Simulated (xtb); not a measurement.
# GFN1-xTB run of C3H7BSi (SMILES CC#CB[SiH3])

Aim: the vertical singlet–triplet gap of C3H7BSi at GFN1-xTB, from 2 runs. 

The calculation is run with xtb 6.7.1.

12 further runs of the same task are left out: 12 set aside as unsound or not needed.

## Step 1: The system as given

C3H7BSi: 12 atoms, total charge 0, spin state singlet. As SMILES, `CC#CB[SiH3]`. The shape is that of a GFN2-xTB optimisation.

Bond lengths: C1–C2 1.443 Å, C2–C3 1.212 Å, C3–B4 1.488 Å, B4–Si5 1.966 Å, C1–H6 1.090 Å, C1–H7 1.090 Å, C1–H8 1.091 Å, B4–H9 1.176 Å, Si5–H10 1.473 Å, Si5–H11 1.473 Å, Si5–H12 1.473 Å. Some angles: C1–C2–C3 179.3°, C2–C3–B4 178.8°, C3–B4–Si5 119.9°, C2–C1–H6 110.6°, C2–C1–H7 110.3°, C2–C1–H8 109.2°, C3–B4–H9 117.7°, Si5–B4–H9 122.4°, B4–Si5–H10 114.7°, B4–Si5–H11 113.2°.

## Step 2: Energy and gradient at GFN1-xTB

input.inp

```
$chrg 0
$spin 0
$end
```

input.xyz

```xyz
12
C3H7BSi
C     -2.04447000    -1.78431000     0.78484000
C     -0.96269000    -0.83324000     0.69605000
C     -0.06088000    -0.02580000     0.63130000
B      1.05485000     0.95231000     0.52430000
Si     1.72817000     1.48033000    -1.24598000
H     -2.10603000    -2.38246000    -0.12458000
H     -1.89979000    -2.44399000     1.64101000
H     -2.98459000    -1.24711000     0.91552000
H      1.50289000     1.38204000     1.52347000
H      2.84398000     2.44136000    -1.21965000
H      2.22839000     0.34383000    -2.03877000
H      0.70017000     2.11703000    -2.08749000
```

Launch:

```bash
xtb input.xyz -I input.inp --gfn 1 --grad -P 1 > run.log
```

Standard output:

```text
* xtb version 6.7.1
[...]
          :  # basis functions                  40          :
[...]
          :  # electrons                        26          :
[...]
          :  Hamiltonian                  GFN1-xTB          :
[...]
          :  net charge                          0          :
          :  unpaired electrons                  0          :
[...]
   *** convergence criteria satisfied after 10 iterations ***
[...]
         ::                     SUMMARY                     ::
         :::::::::::::::::::::::::::::::::::::::::::::::::::::
         :: total energy             -13.295180497724 Eh    ::
         :: gradient norm              0.023394988086 Eh/a0 ::
         :: HOMO-LUMO gap              2.254392241061 eV    ::
         ::.................................................::
         :: SCC energy               -13.541674066384 Eh    ::
         :: -> electrostatic           0.006502971619 Eh    ::
         :: repulsion energy           0.250151084179 Eh    ::
         :: dispersion energy         -0.003657515519 Eh    ::
         :: halogen bond corr.         0.000000000000 Eh    ::
         :: add. restraining           0.000000000000 Eh    ::
         :: total charge              -0.000000000000 e     ::
         :::::::::::::::::::::::::::::::::::::::::::::::::::::
[...]
        13        2.0000           -0.4123221             -11.2199 (HOMO)
        14                         -0.3294747              -8.9655 (LUMO)
[...]
     #   Z sym  total        # sym  WBO       # sym  WBO       # sym  WBO
 ---------------------------------------------------------------------------
     1   6 C    3.995 --     2 C    1.076     6 H    0.966     7 H    0.963
                             8 H    0.954
     2   6 C    3.953 --     3 C    2.648     1 C    1.076     4 B    0.120
     3   6 C    3.962 --     2 C    2.648     4 B    1.138
     4   5 B    3.248 --     3 C    1.138     5 Si   0.987     9 H    0.899
                             2 C    0.120
     5  14 Si   3.961 --     4 B    0.987    10 H    0.936    11 H    0.932
                            12 H    0.931
     6   1 H    1.002 --     1 C    0.966
     7   1 H    1.004 --     1 C    0.963
     8   1 H    1.002 --     1 C    0.954
     9   1 H    0.997 --     4 B    0.899
    10   1 H    0.986 --     5 Si   0.936
[...]
          | TOTAL ENERGY              -13.295180497724 Eh   |
          | GRADIENT NORM               0.023394988086 Eh/α |
          | HOMO-LUMO GAP               2.254392241061 eV   |
           -------------------------------------------------
[...]
```

Standard error:

```text
normal termination of xtb
```

It took 0.044 s on 1 thread of Intel Xeon Platinum 8488C (Sapphire Rapids), shared host.

## Step 3: The triplet

input.xyz

```xyz
12

C     -2.04447    -1.78431     0.78484
C     -0.96269    -0.83324     0.69605
C     -0.06088    -0.02580     0.63130
B      1.05485     0.95231     0.52430
Si     1.72817     1.48033    -1.24598
H     -2.10603    -2.38246    -0.12458
H     -1.89979    -2.44399     1.64101
H     -2.98459    -1.24711     0.91552
H      1.50289     1.38204     1.52347
H      2.84398     2.44136    -1.21965
H      2.22839     0.34383    -2.03877
H      0.70017     2.11703    -2.08749
```

Launch:

```bash
xtb input.xyz -u 2 --gfn 1 --grad > input.out
```

Standard output:

```text
* xtb version 6.7.1
[...]
          :  # basis functions                  40          :
[...]
          :  # electrons                        26          :
[...]
          :  Hamiltonian                  GFN1-xTB          :
[...]
          :  net charge                          0          :
          :  unpaired electrons                  2          :
[...]
   *** convergence criteria satisfied after 12 iterations ***
[...]
         ::                     SUMMARY                     ::
         :::::::::::::::::::::::::::::::::::::::::::::::::::::
         :: total energy             -13.209125840656 Eh    ::
         :: gradient norm              0.074190753085 Eh/a0 ::
         :: HOMO-LUMO gap              2.994473871528 eV    ::
         ::.................................................::
         :: SCC energy               -13.455619409316 Eh    ::
         :: -> electrostatic           0.003906431260 Eh    ::
         :: repulsion energy           0.250151084179 Eh    ::
         :: dispersion energy         -0.003657515519 Eh    ::
         :: halogen bond corr.         0.000000000000 Eh    ::
         :: add. restraining           0.000000000000 Eh    ::
         :: total charge               0.000000000006 e     ::
         :::::::::::::::::::::::::::::::::::::::::::::::::::::
[...]
        14        1.0000           -0.3130176              -8.5176 (HOMO)
        15                         -0.2029727              -5.5232 (LUMO)
[...]
     #   Z sym  total        # sym  WBO       # sym  WBO       # sym  WBO
 ---------------------------------------------------------------------------
     1   6 C    3.991 --     2 C    1.083     8 H    0.964     7 H    0.957
                             6 H    0.952
     2   6 C    3.878 --     3 C    2.413     1 C    1.083     4 B    0.190
                             5 Si   0.118
     3   6 C    3.941 --     2 C    2.413     4 B    1.258     5 Si   0.141
     4   5 B    3.314 --     3 C    1.258     5 Si   0.954     9 H    0.827
                             2 C    0.190
     5  14 Si   4.059 --     4 B    0.954    10 H    0.927    11 H    0.914
                            12 H    0.914     3 C    0.141     2 C    0.118
     6   1 H    0.996 --     1 C    0.952
     7   1 H    1.000 --     1 C    0.957
     8   1 H    1.004 --     1 C    0.964
     9   1 H    0.989 --     4 B    0.827
[...]
          | TOTAL ENERGY              -13.209125840656 Eh   |
          | GRADIENT NORM               0.074190753085 Eh/α |
          | HOMO-LUMO GAP               2.994473871528 eV   |
           -------------------------------------------------
[...]
```

Standard error:

```text
normal termination of xtb
```

Run time: 0.048 s. Hardware: 1 thread of Intel Xeon Platinum 8488C (Sapphire Rapids), shared host.

## Step 4: Results

At GFN1-xTB:

| quantity | value |
| --- | --- |
| singlet: total energy | -13.29518 Eh |
| singlet: dipole moment | 3.05 D |
| singlet: HOMO energy | -11.22 eV |
| singlet: LUMO energy | -8.97 eV |
| singlet: HOMO–LUMO gap | 2.25 eV |
| singlet: dispersion energy | -9.60 kJ/mol |
| singlet: largest force on an atom | 0.810 eV/Å |
| triplet: total energy | -13.20913 Eh |
| triplet: dipole moment | 2.09 D |
| triplet: HOMO energy (partly filled) | -8.52 eV |
| triplet: LUMO energy | -5.52 eV |
| triplet: dispersion energy | -9.60 kJ/mol |
| triplet: largest force on an atom | 2.947 eV/Å |
| vertical energy of the triplet above the singlet | 2.342 eV |

In words: The method runs without spin polarisation, so open shells lack the exchange term that lowers high spin: such gaps come out too high and can have the wrong sign. The largest force (singlet) is 0.81 eV/Å: the shape isn't a stationary point for this species at this level. At this shape the triplet lies 2.34 eV (226 kJ/mol) above the singlet. Mulliken charges (singlet) run from -0.12 on C3 to +0.17 on Si5. Mulliken charges (triplet) run from -0.08 on C3 to +0.22 on Si5.
